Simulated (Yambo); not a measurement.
# Ta2C (P-3m1) in Yambo: further runs

The runs below take Ta2C through G0W0 quasiparticle levels, optical spectrum, optical spectrum by the Bethe-Salpeter equation, with PBEsol.

Program: Yambo 5.3.0. These are calculated values, not measurements. Logs are shortened: lines on timing, memory, paths and dates and some standing lists are left out, and cuts for length are marked.

## Step 1: The undisturbed crystal

The structure is trigonal, space group P-3m1 (No. 164). The conventional cell has a = 3.106 Å, b = 3.106 Å, c = 4.946 Å, α = 90.00°, β = 90.00°, γ = 120.00°. Ta (site symmetry 3m) has 3 C at 2.18 Å as nearest neighbours. Around C (site symmetry -3m) lie 6 Ta at 2.18 Å.

## Step 2: G0W0 quasiparticle levels, PBEsol (cell squeezed)

The input, g0w00.in:

```
gw0
dyson
el_el_corr
rim_cut
HF_and_locXC
ppa
em1d
RandQpts= 1000000
RandGvec= 50 RL
EXXRLvcs= 82 Ry
VXCRLvcs= 82 Ry
Chimod= "HARTREE"
% BndsRnXp
 1 | 75 |
%
NGsBlkXp= 12 Ry
% LongDrXp
 1 | 1 | 1 |
%
PPAPntXp= 27.21138 eV
% GbndRnge
 1 | 75 |
%
GTermKind= "BG"
DysSolver= "n"
ExtendOut
% QPkrange
 1 | 1 | 13 | 18 |
 2 | 2 | 13 | 18 |
 10 | 10 | 13 | 18 |
%
```

The input, scf.in:

```
&CONTROL
  calculation = 'scf'
  prefix = 'pwscf'
  outdir = './tmp'
  pseudo_dir = './pseudo'
/
&SYSTEM
  ibrav = 0
  nat = 3
  ntyp = 2
  ecutwfc = 82
  nbnd = 22
  occupations = 'smearing'
  smearing = 'fd'
  degauss = 0.00367493
  force_symmorphic = .true.
/
&ELECTRONS
  conv_thr = 6d-10
  electron_maxstep = 120
  mixing_beta = 0.5
/
ATOMIC_SPECIES
Ta   180.9479 Ta.upf
C     12.0110 C.upf
CELL_PARAMETERS angstrom
   2.9763341868    0.0000000000    0.0000000000
  -1.4881670934    2.5775810159    0.0000000000
   0.0000000000    0.0000000000    4.7400558362
ATOMIC_POSITIONS crystal
Ta     0.6666666667    0.3333333333    0.7479900000
Ta     0.3333333333    0.6666666667    0.2520100000
C      0.0000000000    0.0000000000    0.0000000000
K_POINTS automatic
12 12 6 0 0 0
```

The input, nscf.in:

```
&CONTROL
  calculation = 'nscf'
  prefix = 'pwscf'
  outdir = './tmp'
  pseudo_dir = './pseudo'
/
&SYSTEM
  ibrav = 0
  nat = 3
  ntyp = 2
  ecutwfc = 82
  nbnd = 75
  occupations = 'smearing'
  smearing = 'fd'
  degauss = 0.00367493
  force_symmorphic = .true.
/
&ELECTRONS
  conv_thr = 1d-08
  diago_full_acc = .true.
  diago_thr_init = 1d-06
/
ATOMIC_SPECIES
Ta   180.9479 Ta.upf
C     12.0110 C.upf
CELL_PARAMETERS angstrom
   2.9763341868    0.0000000000    0.0000000000
  -1.4881670934    2.5775810159    0.0000000000
   0.0000000000    0.0000000000    4.7400558362
ATOMIC_POSITIONS crystal
Ta     0.6666666667    0.3333333333    0.7479900000
Ta     0.3333333333    0.6666666667    0.2520100000
C      0.0000000000    0.0000000000    0.0000000000
K_POINTS automatic
3 3 4 0 0 0
```

Potentials or basis: PseudoDojo 0.4.1 SR PBEsol standard.

The run is started by

```
> OMP_NUM_THREADS=1 pw.x -in scf.in > scf.out
> OMP_NUM_THREADS=1 pw.x -in nscf.in > nscf.out
> cd tmp/pwscf.save; p2y; mv SAVE ../..; cd ../..
> OMP_NUM_THREADS=1 yambo
> OMP_NUM_THREADS=1 yambo -F g0w00.in -J g0w00 -C g0w00_out
```

Yambo's report:

```text
[... sections 02.01 to 02.04 as in the set-up run ...]

  [02.05] Energies & Occupations
  ==============================

  [X] === General ===
  [X] Electronic Temperature                        :  0.258606E-1   300.100    [eV K]
  [X] Bosonic    Temperature                        :  0.258606E-1   300.100    [eV K]
  [X] Finite Temperature mode                       : yes
  [X] El. density                                   :  0.82498E+24 [cm-3]
  [X] Fermi Level                                   :  20.90158 [eV]

  [X] === Gaps and Widths ===
  [X] Conduction Band Min                           :  20.90158 [eV]
  [X] Valence Band Max                              :  20.90158 [eV]
  [X] Filled Bands                                  :  13
  [X] Metallic Bands                                :  14  16
  [X] Empty Bands                                   :   17   75

  [X] === Metallic Characters ===
  [X] N of el / N of met el                         :  30.00000   3.99775
  [X] Average metallic occ.                         :  0.333146

  [WARNING] [X] Metallic system

 [03] Transferred momenta grid and indexing
 ==========================================

 IBZ Q-points                                      :  10
 BZ  Q-points                                      :   36

 K/Q-points units:
 rlu = crystal or reduced units; cc = cartesian coordinates; iku = interal k-units

 Q [ 1]         [rlu]:  0.000000  0.000000  0.000000
 Q [ 2]         [rlu]:  0.000000  0.000000  0.250000
 Q [ 3]         [rlu]:  0.000000  0.000000 -0.500000
 Q [ 4]         [rlu]:  0.59048E-17  0.33333       0.0000
 Q [ 5]         [rlu]:  0.59048E-17  0.33333      0.25000
 Q [ 6]         [rlu]:  0.59048E-17  0.33333     -0.50000
 Q [ 7]         [rlu]:  0.333333  0.333333  0.000000
 Q [ 8]         [rlu]:  0.333333  0.333333  0.250000
 Q [ 9]         [rlu]:  0.333333  0.333333 -0.500000
 Q [10]         [rlu]:  0.59048E-17  0.33333     -0.25000

 [04] Coloumb potential Random Integration (RIM)
 ===============================================

  [04.01] RIM initialization
  ==========================

  * Diagonal components only detected *

  8 x (sBL volume)        :  0.224622 [a.u.]
  sBZ random points       :  1000000
  Points outside the sBZ  :   7994252
  RL volume               :  1.010801 [a.u.]
  Integrated volume       :  1.011527 [a.u.]

  [04.02] RIM integrals
  =====================

  Gamma point sphere radius             :  0.110264 [a.u.]
  Points outside the sphere             :   811340
  [Int_sBZ(q=0) 1/q^2]*(Vol_sBZ)^(-1/3) =:  7.239720
                                 should be <:  7.795600
  [WR./g0w00//ndb.RIM]------------------------------------------------------------
   Brillouin Zone Q/K grids (IBZ/BZ)                :   10   36   10   36
   Coulomb cutoff potential                         : none
   Coulombian RL components                         :   55
   Coulombian diagonal components                   : yes
   RIM random points                                :  1000000
   RIM  RL volume             [a.u.]                :  1.011527
   Real RL volume             [a.u.]                :  1.010801
   Eps^-1 reference component                       : 0
   Eps^-1 components                                :  0.000000  0.000000  0.000000
   RIM anysotropy factor                            :  0.000000

  Summary of Coulomb integrals for non-metallic bands |Q|[au] RIM/Bare

  Q [1] 0.100000E-4 0.928693 * Q [2] 0.175363 0.648516
  Q [3] 0.350726 0.873923 * Q [4] 0.429979 1.143825
  Q [5] 0.464364 1.086477 * Q [10] 0.464364 1.087132
  Q [6] 0.554879 1.021730 * Q [7] 0.744746 1.044523
  Q [8] 0.765113 1.037856 * Q [9] 0.823198 1.024402

 [05] Dipoles
 ============

  [05.01] Setup: observables and procedures
[... 108 lines left out ...]
 <18|nlXC|18> = -10.90310 -0.16021E-17 <18|lXC|18> = -16.04312  0.15950E-16
[... 9 lines left out ...]
  Corrections @ K [10] :  [eV]
 <13|nlXC|13> = -15.53426  0.91293E-17 <13|lXC|13> = -14.12284  0.18882E-15
 <14|nlXC|14> = -15.61297  0.14271E-16 <14|lXC|14> = -13.92816 -0.94408E-16
 <15|nlXC|15> = -15.50320 -0.18782E-16 <15|lXC|15> = -14.28342 -0.22422E-15
 <16|nlXC|16> = -10.64302 -0.80699E-18 <16|lXC|16> = -15.85135 -0.28323E-15
 <17|nlXC|17> = -9.890008 -0.72095E-18 <17|lXC|17> = -15.59250 -0.18882E-15
 <18|nlXC|18> = -10.31909 -0.28225E-17 <18|lXC|18> = -16.43602  0.000000

  [07.01] Hartree-Fock occupations report
  =======================================

  [Hartree-Fock] === General ===
  [Hartree-Fock] Electronic Temperature             :  0.258606E-1   300.100    [eV K]
  [Hartree-Fock] Bosonic    Temperature             :  0.258606E-1   300.100    [eV K]
  [Hartree-Fock] Finite Temperature mode            : yes
  [Hartree-Fock] El. density                        :  0.82498E+24 [cm-3]
  [Hartree-Fock] Fermi Level                        :  20.90158 [eV]

  [Hartree-Fock] === Gaps and Widths ===
  [Hartree-Fock] Conduction Band Min                :  20.90158 [eV]
  [Hartree-Fock] Valence Band Max                   :  20.90158 [eV]
  [Hartree-Fock] Filled Bands                       :  13
  [Hartree-Fock] Metallic Bands                     :  14  16
  [Hartree-Fock] Empty Bands                        :   17   75

  [Hartree-Fock] === Metallic Characters ===
  [Hartree-Fock] N of el / N of met el              :  30.00000   3.99775
  [Hartree-Fock] Average metallic occ.              :  0.333146

  [WARNING] [Hartree-Fock] Metallic system

 [08] Dyson equation: Newton solver
 ==================================

 [WARNING] Response block size in GW reduced to 183     RL (6069    mHa)

  [08.01] G0W0 (W PPA)
  ====================

  [  GW  ] Bands range     :    1   75
  [GW/PPA] G damping       :  0.100000 [eV]

  QP @ state[ 1 ] K range:  1  2
  QP @ state[ 1 ] b range:  13  18
  QP @ state[ 2 ] K range:  10  10
  QP @ state[ 2 ] b range:  13  18
[... 27 lines left out ...]
   :: Time ordering fails/rest    :  0.502722
   :: Mean rel dev of PP cond     :  0.391081
   Current Q-pt index             :   8
   :: PP condition fails/total    :  0.392845
   :: Time ordering fails/rest    :  0.501205
   :: Mean rel dev of PP cond     :  0.392868
   Current Q-pt index             :   9
   :: PP condition fails/total    :  0.393861
   :: Time ordering fails/rest    :  0.498251
   :: Mean rel dev of PP cond     :  0.393892
   Current Q-pt index             :  10
   :: PP condition fails/total    :  0.396847
   :: Time ordering fails/rest    :  0.495470
   :: Mean rel dev of PP cond     :  0.396862

  [08.02] QP properties and I/O
  =============================

  Legend (energies in eV)
  - B  : Band       - Eo  : bare energy
  - E  : QP energy  - Z   : Renormalization factor
  - So : Sc(Eo)     - S   : Sc(E)
  - dSp: Sc derivative precision

  - lXC: Local XC (Perdew, Burke & Ernzerhof SOL(X)+Perdew, Burke & Ernzerhof SOL(C))
  -nlXC: non-Local XC (Hartree-Fock)

  QP [eV] @ K [1] (iku):  0.000000  0.000000  0.000000
   B=13 Eo= -2.70 E= -3.16 E-Eo= -0.46 Re(Z)=0.80 Im(Z)= 0.335426E-3 nlXC= -16.6136 lXC= -13.4041 So=  2.63009
   B=14 Eo= -0.10 E=  0.16 E-Eo=  0.26 Re(Z)=0.81 Im(Z)=-0.103076E-2 nlXC= -14.8035 lXC= -15.3992 So=-0.278295
   B=15 Eo=  0.54 E=  1.00 E-Eo=  0.45 Re(Z)=0.81 Im(Z)=-0.988645E-3 nlXC= -11.1436 lXC= -15.5984 So= -3.89533
   B=16 Eo=  0.54 E=  1.00 E-Eo=  0.45 Re(Z)=0.81 Im(Z)=-0.983673E-3 nlXC= -11.1436 lXC= -15.5984 So= -3.89524
   B=17 Eo=  1.28 E=  1.79 E-Eo=  0.50 Re(Z)=0.81 Im(Z)=-0.105654E-2 nlXC= -10.9030 lXC= -16.0431 So= -4.51860
   B=18 Eo=  1.28 E=  1.79 E-Eo=  0.51 Re(Z)=0.81 Im(Z)=-0.993814E-3 nlXC= -10.9031 lXC= -16.0431 So= -4.51676

  QP [eV] @ K [2] (iku):  0.000000  0.000000  0.250000
   B=13 Eo= -2.55 E= -2.85 E-Eo= -0.31 Re(Z)=0.80 Im(Z)=-0.920938E-3 nlXC= -16.2782 lXC= -13.6545 So=  2.23956
   B=14 Eo= -0.75 E= -0.63 E-Eo=  0.12 Re(Z)=0.81 Im(Z)=-0.106071E-2 nlXC= -15.3543 lXC= -15.0014 So= 0.503166
   B=15 Eo= -0.00 E=  0.34 E-Eo=  0.34 Re(Z)=0.81 Im(Z)=-0.106614E-2 nlXC= -12.5419 lXC= -15.3222 So= -2.36239
   B=16 Eo= -0.00 E=  0.34 E-Eo=  0.34 Re(Z)=0.81 Im(Z)=-0.104506E-2 nlXC= -12.5419 lXC= -15.3222 So= -2.36492
   B=17 Eo=  2.07 E=  2.60 E-Eo=  0.53 Re(Z)=0.81 Im(Z)=-0.434119E-3 nlXC= -10.9406 lXC= -16.3042 So= -4.71514
   B=18 Eo=  2.07 E=  2.60 E-Eo=  0.53 Re(Z)=0.81 Im(Z)= 0.306026E-3 nlXC= -10.9406 lXC= -16.3041 So= -4.71412

  QP [eV] @ K [10] (iku):  0.000000  0.333333 -0.250000
   B=13 Eo= -3.57 E= -3.51 E-Eo=  0.06 Re(Z)=0.80 Im(Z)=-0.142994E-2 nlXC= -15.5343 lXC= -14.1228 So=  1.48388
   B=14 Eo= -1.68 E= -1.84 E-Eo= -0.16 Re(Z)=0.81 Im(Z)=-0.999163E-3 nlXC= -15.6130 lXC= -13.9282 So=  1.48968
   B=15 Eo= -0.29 E= -0.44 E-Eo= -0.15 Re(Z)=0.81 Im(Z)=-0.106116E-2 nlXC= -15.5032 lXC= -14.2834 So=  1.03967
   B=16 Eo=  2.70 E=  3.15 E-Eo=  0.46 Re(Z)=0.81 Im(Z)=-0.108472E-2 nlXC= -10.6430 lXC= -15.8514 So= -4.64414
   B=17 Eo=  2.92 E=  3.31 E-Eo=  0.39 Re(Z)=0.80 Im(Z)=-0.129899E-2 nlXC= -9.89001 lXC= -15.5925 So= -5.21906
   B=18 Eo=  3.46 E=  3.97 E-Eo=  0.51 Re(Z)=0.80 Im(Z)=-0.791462E-3 nlXC= -10.3191 lXC= -16.4360 So= -5.47990

  [WR./g0w00//ndb.QP]-------------------------------------------------------------
   Lattice constants                                :  5.624456  4.870922  8.957407
   Coulomb cutoff potential                         : none
   Electronic Temperature                           :  300.1000 [K]
   Bosonic    Temperature                           :  300.1000 [K]
   Green`s function   energies                      : Perdew, Burke & Ernzerhof SOL(X)+Perdew, Burke & Ernzerhof SOL(C)
   wavefunctions                                    : Perdew, Burke & Ernzerhof SOL(X)+Perdew, Burke & Ernzerhof SOL(C)
   PPA    diel. fun.  energies                      : Perdew, Burke & Ernzerhof SOL(X)+Perdew, Burke & Ernzerhof SOL(C)
   wavefunctions                                    : Perdew, Burke & Ernzerhof SOL(X)+Perdew, Burke & Ernzerhof SOL(C)
   QP tot states                                    :  18
   GW solver                                        : Newton
   GW approximation                                 : PPA
   PPA imaginary Energy                             :  27.21138 ev
   RIM G`s                                          :   55
   RIM random pts                                   :  1000000
   dS/dw steps                                      :  2
   dS/dw step                                       :  0.100000 ev
   X G`s                                            :  183 used
   X G`s                                            :  183 disk
   X bands                                          :    1   75
   X poles                                          :  100.0000 o/o
   X e/h E range                                    : -1.000000 -1.000000 ev
   X Hxc Kernel                                     : HARTREE
   X BZ energy Double Grid                          : no
   X Optical Averaged directions                    : none
   Sc/G bands                                       :    1   75
   Sc/G damping                                     :  0.100000 ev
   Sc bands terminator                              : yes
   Sc terminator kind                               : BG
   Sc Terminator pole                               :  40.81708
   Sx RL components                                 :  3067

   QP @ state[ 1 ] K range                          :  1  2
   QP @ state[ 1 ] b range                          :  13  18
   QP @ state[ 2 ] K range                          :  10  10
   QP @ state[ 2 ] b range                          :  13  18
   GF energies kind                                 : Perdew, Burke & Ernzerhof SOL(X)+Perdew, Burke & Ernzerhof SOL(C)
   GF WF`s kind                                     : Perdew, Burke & Ernzerhof SOL(X)+Perdew, Burke & Ernzerhof SOL(C)
   Xs energies kind                                 : Perdew, Burke & Ernzerhof SOL(X)+Perdew, Burke & Ernzerhof SOL(C)
   Xs WF`s kind                                     : Perdew, Burke & Ernzerhof SOL(X)+Perdew, Burke & Ernzerhof SOL(C)
```

Wall time 5.8 min (1 thread of Arm Neoverse V1, shared host); peak memory 0.35 GiB.

Results:

```yaml
Band_gap_on_the_k_mesh_mean-field_level: none (metal or under the smearing width)
```

Quasiparticle terms (eV):
```
               k point  band  Kohn-Sham level     Vxc      Σx     Σc     Z  result
 (0.000, 0.000, 0.000)    13            -2.70  -13.40  -16.61   2.63  0.80   -3.16
 (0.000, 0.000, 0.000)    14            -0.10  -15.40  -14.80  -0.28  0.81    0.16
 (0.000, 0.000, 0.000)    15             0.54  -15.60  -11.14  -3.90  0.81    1.00
 (0.000, 0.000, 0.000)    16             0.54  -15.60  -11.14  -3.90  0.81    1.00
 (0.000, 0.000, 0.000)    17             1.28  -16.04  -10.90  -4.52  0.81    1.79
 (0.000, 0.000, 0.000)    18             1.28  -16.04  -10.90  -4.52  0.81    1.79
 (0.000, 0.000, 0.250)    13            -2.55  -13.65  -16.28   2.24  0.80   -2.85
 (0.000, 0.000, 0.250)    14            -0.75  -15.00  -15.35   0.50  0.81   -0.63
 (0.000, 0.000, 0.250)    15             0.00  -15.32  -12.54  -2.36  0.81    0.34
 (0.000, 0.000, 0.250)    16             0.00  -15.32  -12.54  -2.36  0.81    0.34
 (0.000, 0.000, 0.250)    17             2.07  -16.30  -10.94  -4.72  0.81    2.60
 (0.000, 0.000, 0.250)    18             2.07  -16.30  -10.94  -4.71  0.81    2.60
(0.000, 0.333, -0.250)    13            -3.57  -14.12  -15.53   1.48  0.80   -3.51
(0.000, 0.333, -0.250)    14            -1.68  -13.93  -15.61   1.49  0.81   -1.84
(0.000, 0.333, -0.250)    15            -0.29  -14.28  -15.50   1.04  0.81   -0.44
(0.000, 0.333, -0.250)    16             2.70  -15.85  -10.64  -4.64  0.81    3.15
(0.000, 0.333, -0.250)    17             2.92  -15.59   -9.89  -5.22  0.80    3.31
(0.000, 0.333, -0.250)    18             3.46  -16.44  -10.32  -5.48  0.80    3.97
```

Caveat: the k mesh is coarse (spacing up to 0.81 Å⁻¹), so the values aren't converged; the plasmon-pole model is rough for a metal; the screening block or the number of bands is too small for a converged GW gap; the ground state has no gap, which makes the many-body step unreliable; this version prints the column dSc/dw multiplied by 27.2; the terminator is approximate in this version, by hundredths of an eV. Spin-orbit coupling is left out, which matters for the levels of Ta.

(Continued in part 2 of 3.)
